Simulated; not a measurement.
# O started in the second kind of void in perovskite SrZrO3, 41 atoms, charge 0

Aim: let the atoms about the defect relax, then read the frontier levels by PBEsol, HSE06 and r²SCAN.

All numbers are computed with an electronic-structure code (PAW, plane waves).

**1. The starting cell**

41 atoms (8 Sr, 8 Zr, 25 O); a = 8.260 Å, b = 8.260 Å, c = 8.260 Å, α = 90.00°, β = 90.00°, γ = 90.00°. All atoms were shaken off their sites by about 0.02 Å along each axis. Defect site 1: (0.250, 0.500, 0.500).

Plan of the steps: (2) PBEsol relaxation at the single k point (¼, ¼, ¼), on 7 threads of Arm Neoverse-V2; (3) HSE06 single point at the single k point (¼, ¼, ¼), on 7 threads of Arm Neoverse-V2; (4) r²SCAN single point at the single k point (¼, ¼, ¼), on 7 threads of Arm Neoverse-V2.

**2. Relaxation of the positions (PBEsol)**

in.yaml

```yaml
crystal:
  lattice:
    - [8.260000, 0.000000, 0.000000]
    - [0.000000, 8.260000, 0.000000]
    - [0.000000, 0.000000, 8.260000]
  atoms:
    - { symbol: Sr, position: [0.000574, 0.000013, 0.000533] }
    - { symbol: Sr, position: [0.001439, 0.001449, 0.497338] }
    - { symbol: Sr, position: [0.001534, 0.499482, 0.001858] }
    - { symbol: Sr, position: [0.002082, 0.499870, 0.501396] }
    - { symbol: Sr, position: [0.500979, 0.998008, 0.000855] }
    - { symbol: Sr, position: [0.502331, 0.996703, 0.500025] }
    - { symbol: Sr, position: [0.502155, 0.502762, 0.000136] }
    - { symbol: Sr, position: [0.495110, 0.497611, 0.503750] }
    - { symbol: Zr, position: [0.252306, 0.250678, 0.248350] }
    - { symbol: Zr, position: [0.250707, 0.249927, 0.751637] }
    - { symbol: Zr, position: [0.249469, 0.749508, 0.249742] }
    - { symbol: Zr, position: [0.258164, 0.751489, 0.753938] }
    - { symbol: Zr, position: [0.746871, 0.254781, 0.249770] }
    - { symbol: Zr, position: [0.751808, 0.249334, 0.749322] }
    - { symbol: Zr, position: [0.751924, 0.753203, 0.244504] }
    - { symbol: Zr, position: [0.746580, 0.750169, 0.749715] }
    - { symbol: O, position: [0.248454, 0.248350, 0.000574] }
    - { symbol: O, position: [0.251823, 0.253049, 0.502993] }
    - { symbol: O, position: [0.249369, 0.748887, 0.997850] }
    - { symbol: O, position: [0.245409, 0.751862, 0.497397] }
    - { symbol: O, position: [0.750204, 0.249897, 0.001294] }
    - { symbol: O, position: [0.746294, 0.249890, 0.499093] }
    - { symbol: O, position: [0.749247, 0.753072, 0.002308] }
    - { symbol: O, position: [0.751054, 0.749230, 0.495517] }
    - { symbol: O, position: [0.002682, 0.248577, 0.250903] }
    - { symbol: O, position: [0.994696, 0.250115, 0.751027] }
    - { symbol: O, position: [0.002444, 0.751332, 0.248379] }
    - { symbol: O, position: [0.000534, 0.751318, 0.749525] }
    - { symbol: O, position: [0.500155, 0.254162, 0.250520] }
    - { symbol: O, position: [0.501521, 0.252847, 0.752002] }
    - { symbol: O, position: [0.500592, 0.749498, 0.255627] }
    - { symbol: O, position: [0.498750, 0.750757, 0.748909] }
    - { symbol: O, position: [0.252062, 0.001945, 0.247798] }
    - { symbol: O, position: [0.246552, 0.998088, 0.749026] }
    - { symbol: O, position: [0.250835, 0.501383, 0.250155] }
    - { symbol: O, position: [0.247957, 0.499907, 0.752189] }
    - { symbol: O, position: [0.746819, 0.003794, 0.247984] }
    - { symbol: O, position: [0.751663, 0.999572, 0.749117] }
    - { symbol: O, position: [0.749488, 0.499336, 0.246698] }
    - { symbol: O, position: [0.747219, 0.501795, 0.750869] }
    - { symbol: O, position: [0.250562, 0.499868, 0.500195] }
  symmetry: { detect: false }
kpoints:
  mp_grid: { grid: [1, 1, 1], shift: [0.25, 0.25, 0.25] }
hamiltonian:
  xc: pbesol
scf:
  occupations: { method: fermi_dirac, width: 0.01 }
relax:
  f_tol: 0.03
  max_steps: 80
  escape_saddle: false
  adjacent_minimum: "off"
output:
  forces: true
  eigenvalues: true
  populations: true
```

Started as:

```sh
dft run in.yaml --threads 7 --pin off --max-ram 13300MiB --runs-dir r --events-out ev --progress --plain
```

The log of this run was not kept. Its report gave:

| item | value |
| --- | --- |
| plane waves | 11067 |
| k points | 1 |
| bands | 204 |
| electrons | 326 |
| SCF iterations of the last step | 7 |
| free energy (eV) | -75058.2242 |
| E at zero smearing (eV) | -75058.2242 |
| Fermi energy (eV) | 10.916 |
| largest force (eV/Å) | 0.013 on atom 41 |

It took 92 s on 7 threads of Arm Neoverse-V2, shared host; peak memory 1.2 GiB.

Step by step:

| accepted step | energy change (eV) | largest force component (eV/Å) | SCF cycles |
| --- | --- | --- | --- |
| 1 | 0.000 | 4.753 | 11 |
| 2 | -1.879 | 1.484 | 28 |
| 3 | -2.840 | 1.263 | 18 |
| 4 | -3.665 | 1.022 | 7 |
| 5 | -4.312 | 0.760 | 6 |
| 6 | -4.669 | 1.090 | 6 |
| 7 | -5.143 | 0.639 | 6 |
| 8 | -5.352 | 0.276 | 6 |
| 9 | -5.366 | 0.215 | 6 |
| 10 | -5.412 | 0.735 | 6 |
| 11 | -5.458 | 1.042 | 6 |
| 12 | -5.706 | 1.604 | 6 |
| 13 | -6.041 | 1.142 | 6 |
| 14 | -6.408 | 0.504 | 6 |
| 15 | -6.619 | 0.318 | 6 |
| 16 | -6.713 | 0.567 | 6 |
| 17 | -6.833 | 0.324 | 6 |
| 18 | -6.851 | 0.110 | 6 |
| 19 | -6.873 | 0.043 | 7 |
| 20 | -6.880 | 0.047 | 7 |
| 21 | -6.892 | 0.089 | 7 |
| 22 | -6.898 | 0.078 | 6 |
| 23 | -6.904 | 0.012 | 6 |
| 24 | -6.904 | 0.012 | 7 |

Largest shifts, less the median shift:

| atom | shift (Å) | dx | dy | dz |
| --- | --- | --- | --- | --- |
| O41 | 1.485 | 0.161 | -1.476 | -0.018 |
| O18 | 0.913 | 0.162 | -0.898 | -0.012 |
| O27 | 0.469 | -0.039 | 0.250 | -0.395 |
| O34 | 0.466 | -0.274 | 0.004 | 0.377 |
| O33 | 0.461 | 0.250 | 0.001 | -0.388 |
| O23 | 0.449 | -0.329 | -0.302 | -0.038 |
| O19 | 0.441 | 0.405 | -0.175 | 0.005 |
| O28 | 0.436 | 0.004 | -0.381 | 0.211 |

Neighbours of the placed atom O41, before and after:

| atom | before (Å) | after (Å) | own shift (Å) |
| --- | --- | --- | --- |
| O18 | 2.039 | 1.461 | 0.858 |
| Zr9 | 2.926 | 2.186 | 0.075 |
| Zr10 | 2.928 | 2.210 | 0.060 |
| Sr8 | 2.020 | 2.520 | 0.202 |
| O36 | 2.082 | 2.551 | 0.385 |
| O35 | 2.065 | 2.612 | 0.429 |
| Sr4 | 2.052 | 2.701 | 0.165 |
| O26 | 3.608 | 2.835 | 0.446 |

Spacing of the frontier levels at the single k point (¼, ¼, ¼): 3.96 eV (8.935 to 12.897 eV).

**3. Single point with HSE06**

in.yaml

```yaml
crystal:
  lattice:
    - [8.260000, 0.000000, 0.000000]
    - [0.000000, 8.260000, 0.000000]
    - [0.000000, 0.000000, 8.260000]
  atoms:
    - { symbol: Sr, position: [0.001316, 0.025395, 0.012173] }
    - { symbol: Sr, position: [0.992029, 0.013143, 0.518655] }
    - { symbol: Sr, position: [0.001700, 0.516927, 0.013611] }
    - { symbol: Sr, position: [0.004341, 0.519227, 0.505711] }
    - { symbol: Sr, position: [0.495497, 0.986046, 0.987212] }
    - { symbol: Sr, position: [0.520040, 0.984086, 0.481169] }
    - { symbol: Sr, position: [0.493950, 0.499767, 0.986275] }
    - { symbol: Sr, position: [0.515186, 0.508245, 0.494764] }
    - { symbol: Zr, position: [0.247499, 0.257555, 0.244912] }
    - { symbol: Zr, position: [0.248794, 0.255442, 0.756027] }
    - { symbol: Zr, position: [0.248755, 0.759972, 0.246025] }
    - { symbol: Zr, position: [0.251177, 0.757386, 0.751723] }
    - { symbol: Zr, position: [0.748447, 0.257010, 0.251095] }
    - { symbol: Zr, position: [0.749496, 0.255946, 0.751866] }
    - { symbol: Zr, position: [0.751815, 0.756400, 0.245699] }
    - { symbol: Zr, position: [0.752723, 0.755042, 0.751804] }
    - { symbol: O, position: [0.207262, 0.285991, 0.000347] }
    - { symbol: O, position: [0.270764, 0.150913, 0.502693] }
    - { symbol: O, position: [0.297665, 0.734283, 0.999636] }
    - { symbol: O, position: [0.210243, 0.782350, 0.499149] }
    - { symbol: O, position: [0.787999, 0.287515, 0.001831] }
    - { symbol: O, position: [0.713455, 0.222981, 0.501338] }
    - { symbol: O, position: [0.708690, 0.723074, 0.998908] }
    - { symbol: O, position: [0.783523, 0.785857, 0.499035] }
    - { symbol: O, position: [0.998447, 0.214162, 0.281845] }
    - { symbol: O, position: [0.000170, 0.280747, 0.706859] }
    - { symbol: O, position: [0.996999, 0.788187, 0.201709] }
    - { symbol: O, position: [0.000259, 0.711800, 0.776257] }
    - { symbol: O, position: [0.496318, 0.301104, 0.229366] }
    - { symbol: O, position: [0.498120, 0.227571, 0.792082] }
    - { symbol: O, position: [0.499616, 0.732148, 0.293563] }
    - { symbol: O, position: [0.502478, 0.797188, 0.716060] }
    - { symbol: O, position: [0.281577, 0.008621, 0.202066] }
    - { symbol: O, position: [0.212617, 0.005180, 0.795860] }
    - { symbol: O, position: [0.200396, 0.513663, 0.252777] }
    - { symbol: O, position: [0.292949, 0.510674, 0.746947] }
    - { symbol: O, position: [0.709856, 0.006609, 0.219830] }
    - { symbol: O, position: [0.788281, 0.005345, 0.780345] }
    - { symbol: O, position: [0.785500, 0.507181, 0.284787] }
    - { symbol: O, position: [0.715157, 0.505014, 0.719606] }
    - { symbol: O, position: [0.269315, 0.327771, 0.499201] }
  symmetry: { detect: false }
kpoints:
  mp_grid: { grid: [1, 1, 1], shift: [0.25, 0.25, 0.25] }
hamiltonian:
  xc: hse06
scf:
  occupations: { method: fermi_dirac, width: 0.01 }
output:
  forces: true
  eigenvalues: true
  populations: true
  eigenstates: { kpoints: [[0.25, 0.25, 0.25]], e_range: [-6.0, 6.0], localisation: true }
```

Started as:

```sh
dft run in.yaml --threads 7 --pin off --max-ram 13300MiB --runs-dir r --events-out ev --progress --plain
```

From the report of the run (the log itself wasn't saved):

| item | value |
| --- | --- |
| plane waves | 11067 |
| k points | 1 |
| bands | 204 |
| electrons | 326 |
| SCF iterations | 17 |
| outer exchange loops | 2 |
| free energy (eV) | -76115.1674 |
| E at zero smearing (eV) | -76115.1674 |
| Fermi energy (eV) | 10.825 |
| largest force (eV/Å) | 0.653 on atom 41 |

It took 82 s on 7 threads of Arm Neoverse-V2, shared host; peak memory 2.5 GiB.

Top filled level 7.999 eV, lowest empty level 13.650 eV: 5.65 eV apart at the single k point (¼, ¼, ¼).

Frontier states and how far they spread:

| level (eV) | spin | filling | atoms sharing it | main element | its share | largest atom |
| --- | --- | --- | --- | --- | --- | --- |
| -0.28 | both | 2.00 | 17.6 | O | 0.95 | O19 (0.10) |
| -0.19 | both | 2.00 | 16.5 | O | 0.96 | O36 (0.11) |
| 0.00 | both | 2.00 | 6.9 | O | 0.96 | O36 (0.24) |
| 5.65 | both | 0.00 | 16.1 | Zr | 0.60 | Zr13 (0.12) |
| 5.76 | both | 0.00 | 17.0 | Zr | 0.61 | Zr13 (0.11) |
| 5.83 | both | 0.00 | 15.7 | Zr | 0.62 | Zr14 (0.13) |
| 5.90 | both | 0.00 | 15.1 | Zr | 0.64 | Zr15 (0.13) |
| 5.93 | both | 0.00 | 18.6 | Zr | 0.61 | – |


**4. r²SCAN on the same atoms**

in.yaml: that of step 3 with these lines changed.

```diff
@@ -51,3 +51,3 @@
 hamiltonian:
-  xc: hse06
+  xc: r2scan
 scf:
```

Started as:

```sh
dft run in.yaml --threads 7 --pin off --max-ram 13300MiB --runs-dir r --events-out ev --progress --plain
```

From the report of the run (the log itself wasn't saved):

| item | value |
| --- | --- |
| plane waves | 14243 |
| k points | 1 |
| bands | 204 |
| electrons | 326 |
| SCF iterations | 9 |
| free energy (eV) | -76293.6460 |
| E at zero smearing (eV) | -76293.6460 |
| Fermi energy (eV) | 11.028 |
| largest force (eV/Å) | 0.075 on atom 18 |

Wall time 16 s (7 threads of Arm Neoverse-V2, shared host); peak memory 2.1 GiB.

Top filled level 8.758 eV, lowest empty level 13.298 eV: 4.54 eV apart at the single k point (¼, ¼, ¼).

The states next to the gap (eigenstates.tsv), from the top filled level:

| level (eV) | spin | filling | atoms sharing it | main element | its share | largest atom |
| --- | --- | --- | --- | --- | --- | --- |
| -0.29 | both | 2.00 | 18.7 | O | 0.95 | – |
| -0.22 | both | 2.00 | 16.5 | O | 0.96 | O36 (0.11) |
| 0.00 | both | 2.00 | 6.8 | O | 0.96 | O36 (0.24) |
| 4.54 | both | 0.00 | 15.6 | Zr | 0.57 | Zr9 (0.13) |
| 4.63 | both | 0.00 | 11.3 | O | 0.57 | O41 (0.18) |
| 4.67 | both | 0.00 | 18.6 | Zr | 0.51 | – |
| 4.74 | both | 0.00 | 14.7 | Zr | 0.62 | Zr14 (0.14) |
| 4.78 | both | 0.00 | 13.2 | Zr | 0.65 | Zr15 (0.14) |

The largest force by r²SCAN is only 0.08 eV/Å (on O18), so the positions lie close to this level's own in this cell.

**5. What came out**

| level | time | top filled to lowest empty (eV) |
| --- | --- | --- |
| PBEsol, relaxation | 92 s (7 CPU threads) | 3.96 |
| HSE06 | 82 s (7 CPU threads) | 5.65 |
| r²SCAN | 16 s (7 CPU threads) | 4.54 |

```
     quantity                              value
   relaxation  24 recorded steps, 6.90 eV gained
largest shift                       1.48 Å (O41)
```

The relaxation lowers the energy by 6.90 eV; the largest shift is 1.48 Å (O41). At the same k points, PBEsol gives a spacing 1.69 eV smaller and r²SCAN gives a spacing 1.11 eV smaller than the 5.65 eV of HSE06. In a defect cell this spacing can involve defect levels, so it need not be the gap. The HSE06 single point took about 5 times as long as the r²SCAN one on the same kind of device.
